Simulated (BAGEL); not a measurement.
# C2H4NOSi (SMILES C[SiH]N=C=O): UHF/3-21G (density fitting with qzvpp-jkfit)

Aim: the vertical doublet–quartet gap of C2H4NOSi at UHF/3-21G (density fitting with qzvpp-jkfit), from 2 runs. 

The results are computed with BAGEL 1.2.2.

2 further runs of the same task are left out: 2 set aside as unsound or not needed.

**1. The structure to begin with**

C2H4NOSi has 9 atoms, charge 0, and is taken as a doublet. As SMILES, `C[SiH]N=C=O`. The coordinates come from a PBE0-D4/def2-TZVP relaxation. This is one conformer, not always the lowest.

Bond lengths: C1–Si2 1.865 Å, Si2–N3 1.715 Å, N3–C4 1.195 Å, C4–O5 1.166 Å, C1–H6 1.094 Å, C1–H7 1.091 Å, C1–H8 1.092 Å, Si2–H9 1.490 Å. Some angles: C1–Si2–N3 109.4°, Si2–N3–C4 161.1°, N3–C4–O5 178.3°, C1–Si2–H9 111.9°, N3–Si2–H9 107.3°, Si2–C1–H6 110.2°, Si2–C1–H7 111.1°, Si2–C1–H8 110.1°, H6–C1–H7 108.5°, H6–C1–H8 108.5°.

**2. The energy at UHF/3-21G (density fitting with qzvpp-jkfit)**

The input, input.json:

```json
{ "bagel": [

{
  "title": "molecule",
  "basis": "3-21g",
  "df_basis": "qzvpp-jkfit",
  "angstrom": true,
  "geometry": [
    { "atom": "C", "xyz": [      -0.230800,       0.936500,       1.233300 ] },
    { "atom": "Si", "xyz": [      -0.019100,       0.717300,      -0.606900 ] },
    { "atom": "N", "xyz": [       0.147000,      -0.951200,      -0.966600 ] },
    { "atom": "C", "xyz": [      -0.027700,      -2.022300,      -1.465700 ] },
    { "atom": "O", "xyz": [      -0.174100,      -3.081100,      -1.930900 ] },
    { "atom": "H", "xyz": [       0.625000,       0.510600,       1.765400 ] },
    { "atom": "H", "xyz": [      -1.138100,       0.442600,       1.585600 ] },
    { "atom": "H", "xyz": [      -0.298200,       1.998600,       1.479400 ] },
    { "atom": "H", "xyz": [       1.204500,       1.402700,      -1.110500 ] }
  ]
},

{
  "title": "uhf",
  "nopen": 1
},

{
  "title": "print",
  "file": "orbitals.molden",
  "orbitals": true
}

]}
```

Launch:

```console
$ BAGEL_NUM_THREADS=1 BAGEL input.json > input.out
```

The log of the run:

```text
* using 1 threads per process

  ===============================================================
  ===============================================================

  *** Geometry ***

  { "atom" : "C", "xyz" : [     -0.436149,      1.769729,      2.330599 ] },
  { "atom" : "Si", "xyz" : [     -0.036094,      1.355501,     -1.146875 ] },
  { "atom" : "N", "xyz" : [      0.277790,     -1.797507,     -1.826609 ] },
  { "atom" : "C", "xyz" : [     -0.052345,     -3.821593,     -2.769772 ] },
  { "atom" : "O", "xyz" : [     -0.329001,     -5.822435,     -3.648872 ] },
  { "atom" : "H", "xyz" : [      1.181079,      0.964894,      3.336123 ] },
  { "atom" : "H", "xyz" : [     -2.150697,      0.836393,      2.996350 ] },
  { "atom" : "H", "xyz" : [     -0.563516,      3.776807,      2.795661 ] },
  { "atom" : "H", "xyz" : [      2.276175,      2.650719,     -2.098541 ] },

  Number of auxiliary basis functions:      504

  Since a DF basis is specified, we compute 2- and 3-index integrals:
    o Being stored without compression. Storage requirement is 0.013 GB

  Number of basis functions:       57
  Number of electrons      :       45

    * METHOD: MOLECULE                             0.16

  *** Open-shell HF ***

  === Nuclear Repulsion ===
   190.7774305432

      * DIIS with orbital gradients will be used.

  === UHF iteration (3-21g) ===
      0       -493.48815989          0.04785286           0.07
      1       -493.59618629          0.02917160           0.07
      2       -493.62234845          0.01944370           0.07
      3       -493.64126687          0.00171806           0.07
      4       -493.64155825          0.00080325           0.07
      5       -493.64167567          0.00017598           0.07
      6       -493.64169398          0.00007488           0.07
      7       -493.64170298          0.00003405           0.07
      8       -493.64170819          0.00000986           0.07
      9       -493.64170941          0.00000654           0.08
     10       -493.64171025          0.00000355           0.07
     11       -493.64171058          0.00000241           0.07
     12       -493.64171073          0.00000107           0.07
     13       -493.64171078          0.00000069           0.07
     14       -493.64171080          0.00000036           0.07
     15       -493.64171080          0.00000016           0.07
     16       -493.64171080          0.00000011           0.07
     17       -493.64171080          0.00000007           0.07
     18       -493.64171080          0.00000004           0.07
     19       -493.64171080          0.00000002           0.07
     20       -493.64171080          0.00000001           0.07
     21       -493.64171081          0.00000001           0.07
    * SCF iteration converged.

    * S^2 (UHF) is 0.7541

    * Permanent dipole moment:
           (    0.208057,    -1.033657,    -0.474900) a.u.

    * METHOD: UHF                                  1.69

    * METHOD: PRINT                                0.01

  ===============================================================
```

Wall time 2 s (1 thread of Arm Neoverse V2, shared host); peak memory 0.093 GiB.

**3. The quartet, same level**

The input, calc.json:

```json
{ "bagel": [

{
  "title": "molecule",
  "basis": "3-21g",
  "df_basis": "qzvpp-jkfit",
  "angstrom": "true",
  "geometry": [
    { "atom": "C", "xyz": [   -0.230800,    0.936500,    1.233300 ] },
    { "atom": "Si", "xyz": [   -0.019100,    0.717300,   -0.606900 ] },
    { "atom": "N", "xyz": [    0.147000,   -0.951200,   -0.966600 ] },
    { "atom": "C", "xyz": [   -0.027700,   -2.022300,   -1.465700 ] },
    { "atom": "O", "xyz": [   -0.174100,   -3.081100,   -1.930900 ] },
    { "atom": "H", "xyz": [    0.625000,    0.510600,    1.765400 ] },
    { "atom": "H", "xyz": [   -1.138100,    0.442600,    1.585600 ] },
    { "atom": "H", "xyz": [   -0.298200,    1.998600,    1.479400 ] },
    { "atom": "H", "xyz": [    1.204500,    1.402700,   -1.110500 ] }
  ]
},
{
  "title": "uhf",
  "charge": 0,
  "nopen": 3
},
{
  "title": "print",
  "file": "orbitals.molden",
  "orbitals": "true"
}

]}
```

Launch:

```console
$ BAGEL_NUM_THREADS=1 BAGEL calc.json > calc.out
```

The log of the run:

```text
* using 1 threads per process

  ===============================================================
  ===============================================================

  *** Geometry ***

  { "atom" : "C", "xyz" : [     -0.436149,      1.769729,      2.330599 ] },
  { "atom" : "Si", "xyz" : [     -0.036094,      1.355501,     -1.146875 ] },
  { "atom" : "N", "xyz" : [      0.277790,     -1.797507,     -1.826609 ] },
  { "atom" : "C", "xyz" : [     -0.052345,     -3.821593,     -2.769772 ] },
  { "atom" : "O", "xyz" : [     -0.329001,     -5.822435,     -3.648872 ] },
  { "atom" : "H", "xyz" : [      1.181079,      0.964894,      3.336123 ] },
  { "atom" : "H", "xyz" : [     -2.150697,      0.836393,      2.996350 ] },
  { "atom" : "H", "xyz" : [     -0.563516,      3.776807,      2.795661 ] },
  { "atom" : "H", "xyz" : [      2.276175,      2.650719,     -2.098541 ] },

  Number of auxiliary basis functions:      504

  Since a DF basis is specified, we compute 2- and 3-index integrals:
    o Being stored without compression. Storage requirement is 0.013 GB

  Number of basis functions:       57
  Number of electrons      :       45

    * METHOD: MOLECULE                             0.16

  *** Open-shell HF ***

  === Nuclear Repulsion ===
   190.7774305432

      * DIIS with orbital gradients will be used.

  === UHF iteration (3-21g) ===
      0       -493.12985541          0.04281416           0.07
      1       -493.23548881          0.03550055           0.07
      2       -493.28910841          0.02768066           0.07
      3       -493.35510899          0.00533491           0.07
      4       -493.37437771          0.00452831           0.07
      5       -493.39762377          0.00295414           0.07
      6       -493.40397818          0.00149168           0.07
      7       -493.40638667          0.00108985           0.07
      8       -493.40686315          0.00076844           0.07
      9       -493.40745017          0.00047847           0.07
     10       -493.40769406          0.00030594           0.07
     11       -493.40786623          0.00019534           0.07
     12       -493.40794575          0.00015553           0.07
     13       -493.40800218          0.00012990           0.07
     14       -493.40805256          0.00011174           0.07
     15       -493.40810297          0.00009948           0.07
     16       -493.40815353          0.00008493           0.07
     17       -493.40820632          0.00007044           0.07
     18       -493.40824462          0.00005893           0.07
     19       -493.40826588          0.00005293           0.07
     20       -493.40827505          0.00005077           0.07
     21       -493.40828466          0.00004850           0.07
     22       -493.40829438          0.00004654           0.07
     23       -493.40830028          0.00004512           0.07
     24       -493.40830798          0.00004370           0.07
     25       -493.40831559          0.00004202           0.07
     26       -493.40833219          0.00003933           0.07
[... 32 lines of this table left out ...]
     59       -493.40840634          0.00000007           0.08
     60       -493.40840634          0.00000005           0.08
     61       -493.40840634          0.00000004           0.08
     62       -493.40840634          0.00000003           0.08
     63       -493.40840634          0.00000003           0.08
     64       -493.40840634          0.00000002           0.08
     65       -493.40840634          0.00000002           0.08
     66       -493.40840634          0.00000001           0.08
     67       -493.40840634          0.00000001           0.08
     68       -493.40840634          0.00000001           0.08
     69       -493.40840634          0.00000001           0.07
     70       -493.40840634          0.00000001           0.08
     71       -493.40840634          0.00000001           0.08
    * SCF iteration converged.

    * S^2 (UHF) is 3.7667

    * Permanent dipole moment:
           (    0.166321,    -1.117399,    -0.563624) a.u.

    * METHOD: UHF                                  5.46

    * METHOD: PRINT                                0.01

  ===============================================================
```

Wall time 6 s (1 thread of Arm Neoverse V2, shared host); peak memory 0.092 GiB.

**4. What came out**

At UHF/3-21G (density fitting with qzvpp-jkfit):

```
                                        quantity          value
                           doublet: total energy  -493.64171 Eh
                          doublet: dipole moment         2.94 D
                                   doublet: ⟨S²⟩          0.754
                           quartet: total energy  -493.40841 Eh
                          quartet: dipole moment         3.21 D
                                   quartet: ⟨S²⟩          3.767
vertical energy of the quartet above the doublet       6.349 eV
```

At this shape the quartet lies 6.35 eV (146 kcal/mol) above the doublet.
